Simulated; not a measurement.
**MgCdSe: what a guessed cell relaxes into**

Aim: relax a trial structure of MgCdSe and see where it ends.

Computed with an electronic-structure code (DFT PBE, scalar-relativistic, plane waves, PAW, unless a step's input says otherwise).

2 further runs of the same task are left out: 1 that didn't finish, 1 set aside as unsound or not needed.

### 1 Starting point

It takes space group P6_3/mmc (No. 194, hexagonal). Conventional cell: a = 4.559 Å, b = 4.559 Å, c = 7.444 Å, α = 90.00°, β = 90.00°, γ = 120.00°. Around Mg (site symmetry -3m) lie 6 Cd at 3.22 Å and 6 Se at 3.22 Å. Around Cd (site symmetry -6m2) lie 3 Se at 2.63 Å. Around Se (site symmetry -6m2) lie 3 Cd at 2.63 Å and 6 Mg at 3.22 Å.

Coordinates:

```
CELL_PARAMETERS angstrom
4.55873 0.00000 0.00000
-2.27937 3.94798 0.00000
0.00000 0.00000 7.44402
ATOMIC_POSITIONS crystal
Mg 0.00000 0.00000 0.00000
Mg 0.00000 0.00000 0.50000
Cd 0.66667 0.33333 0.75000
Cd 0.33333 0.66667 0.25000
Se 0.66667 0.33333 0.25000
Se 0.33333 0.66667 0.75000
```

A structure generator made this guess: species swapped into a database cell of TmCuSn (P6_3/mmc, No. 194), with Mg on the Tm sites, Cd on the Cu sites and Se on the Sn sites. Lengths come from tabulated atomic sizes and are only a guess.

### 2 Probe: one point on a coarse mesh

The input, input.yaml:

```yaml
crystal:
  lattice:
    - [4.55873143, 0.0, 0.0]
    - [-2.27936571, 3.94797722, 0.0]
    - [0.0, 0.0, 7.44401935]
  atoms:
    - { symbol: Mg, position: [0.0, 0.0, 0.0] }
    - { symbol: Mg, position: [0.0, 0.0, 0.5] }
    - { symbol: Cd, position: [0.66666667, 0.33333333, 0.75] }
    - { symbol: Cd, position: [0.33333333, 0.66666667, 0.25] }
    - { symbol: Se, position: [0.66666667, 0.33333333, 0.25] }
    - { symbol: Se, position: [0.33333333, 0.66666667, 0.75] }
basis:
  ecutwfc: 420
kpoints:
  mp_grid: { grid: [6, 6, 4] }
hamiltonian:
  xc: pbe
scf:
  occupations: { method: gaussian, width: 0.1 }
  lower_state_search: "off"
output:
  forces: true
  stress: true
  eigenvalues: true
```

Launch:

```console
dft run input.yaml --threads 1 --pin off --max-ram 2560MiB --backend cpu --events-out ev --progress --plain --runs-dir out
```

Output, shortened:

```text
[...]
SCF converged after 7 iterations
Free energy (F): -31294.871748 eV
[...]
E sigma→0 (E₀):  -31294.868687 eV
Entropy (-TS):   -0.006122 eV (-1.020 meV/atom)
Fermi energy:    10.666407 eV
[...]
--- Forces (eV/Å), atoms counted from 1 ---
  atom   1  Mg     0.00000000     0.00000000     0.00000000
  atom   2  Mg     0.00000000     0.00000000     0.00000000
  atom   3  Cd    -0.00000000    -0.00000000     0.00000000
  atom   4  Cd     0.00000000     0.00000000     0.00000000
  atom   5  Se     0.00000000    -0.00000000     0.00000000
  atom   6  Se    -0.00000000     0.00000000     0.00000000
[...]
--- Stress (GPa, compression-positive) ---
       10.731615       0.000000       0.000000
       -0.000000      10.731615       0.000000
        0.000000       0.000000       0.240617
  P = ⅓ Tr σ = 7.2346 GPa (72.346 kbar)
--- Band table (eV; the first three rows and the last of 21) ---
[...]
```

Wall time 8.7 s (1 thread of Arm Neoverse V1, shared host); peak memory 0.44 GiB.

Read-out: pressure 7.2 GPa, largest force 0.00 eV/Å, gap on this mesh none (metal). A cheap, loose relaxation comes first.

(Part 1 of 3 ends here.)
